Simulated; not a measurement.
**MoW3: one candidate of a structure search**

Where does this trial cell of MoW3 go when cell and atoms are let free?

Program: an electronic-structure code. Level of theory: DFT PBE, scalar-relativistic, plane waves, PAW. These are calculated values, not measurements.

### 1 The system as given

It takes space group P4/mmm (No. 123, tetragonal). The conventional cell has a = 4.625 Å, b = 4.625 Å, c = 3.271 Å, α = 90.00°, β = 90.00°, γ = 90.00°. Around Mo (site symmetry 4/mmm) lie 8 W at 2.83 Å. Around W (site symmetry mmm) lie 4 Mo at 2.83 Å and 4 W at 2.83 Å. W (site symmetry 4/mmm) is surrounded by 8 W at 2.83 Å.

As a file:

```
CELL_PARAMETERS angstrom
4.62544 0.00000 0.00000
0.00000 4.62544 0.00000
0.00000 0.00000 3.27068
ATOMIC_POSITIONS crystal
Mo 0.00000 0.00000 0.00000
W 0.50000 0.00000 0.50000
W 0.00000 0.50000 0.50000
W 0.50000 0.50000 0.00000
```

The start is an ordering of an alloy on its end members' structure types: elements ordered on the sites of the W type, Mo/W on W (P4/mmm, No. 123).

### 2 The guess as it stands, on a coarse mesh

input.yaml reads:

```yaml
crystal:
  lattice:
    - [4.62543648, 0.0, 0.0]
    - [0.0, 4.62543648, 0.0]
    - [0.0, 0.0, 3.2706775]
  atoms:
    - { symbol: Mo, position: [0.0, 0.0, 0.0] }
    - { symbol: W, position: [0.5, 0.0, 0.5] }
    - { symbol: W, position: [0.0, 0.5, 0.5] }
    - { symbol: W, position: [0.5, 0.5, 0.0] }
basis:
  ecutwfc: 420
kpoints:
  mp_grid: { grid: [4, 4, 6] }
hamiltonian:
  xc: pbe
scf:
  occupations: { method: gaussian, width: 0.1 }
  lower_state_search: "off"
output:
  forces: true
  stress: true
  eigenvalues: true
```

Started as:

```
> dft run input.yaml --threads 1 --pin off --max-ram 2560MiB --backend cpu --events-out ev --progress --plain --runs-dir out
```

The log of the run, cut to the lines that bear on the results:

```text
Warning: RAYON_NUM_THREADS=1 ignored (pool sized by the plan → 1); use --threads N
[...]
Pseudopotentials: kind: paw
Pseudopotential: Mo, paw, valence charge 14, recommended cutoff 420 eV (normal), Mo.paw
Pseudopotential: W, paw, valence charge 14, recommended cutoff 420 eV (normal), W.paw
Functional definition: PBE
[...]
Crystal: 4 atoms, lattice volume = 69.975 Å³
Basis set: ecut = 420 eV, 1371 PW (Γ), exchange–correlation on 64×64×48 points (8 copies of the dense FFT grid, shifted against one another)
Bands: 34, of which v1, the nominal top of the filled ones, is band 28 counted from 1 (27 counted from 0)
Symmetry: 16 space group operations
Space group: P4/mmm (ITA 123), of the structure as read, at distance tolerance 4.1e-5 Å
[...]
SCF converged after 6 iterations
Free energy (F): -36110.105967 eV
[...]
E sigma→0 (E₀):  -36110.096988 eV
Entropy (-TS):   -0.017958 eV (-4.489 meV/atom)
Fermi energy:    19.872805 eV
[...]
--- Forces (eV/Å), atoms counted from 1 ---
  atom   1  Mo    -0.00000000    -0.00000000     0.00000000
  atom   2  W      0.00000000     0.00000000     0.00000000
  atom   3  W      0.00000000    -0.00000000     0.00000000
  atom   4  W      0.00000000     0.00000000     0.00000000
[...]
--- Stress (GPa, compression-positive) ---
      -21.579604       0.000000       0.000000
        0.000000     -21.579604       0.000000
        0.000000       0.000000     -20.076026
  P = ⅓ Tr σ = -21.0784 GPa (-210.784 kbar)
--- Band table (eV; the first three rows and the last of 24) ---
[...]
```

It took 6.5 s on 1 thread of Intel Xeon at 2.50GHz (Skylake/Cascade Lake), shared host; peak memory 0.38 GiB.

Read-out: pressure -21.1 GPa, largest force 0.00 eV/Å, gap on this mesh none (metal). A guess like this is first relaxed loosely on the coarse mesh.

(Continued in part 2 of 3.)
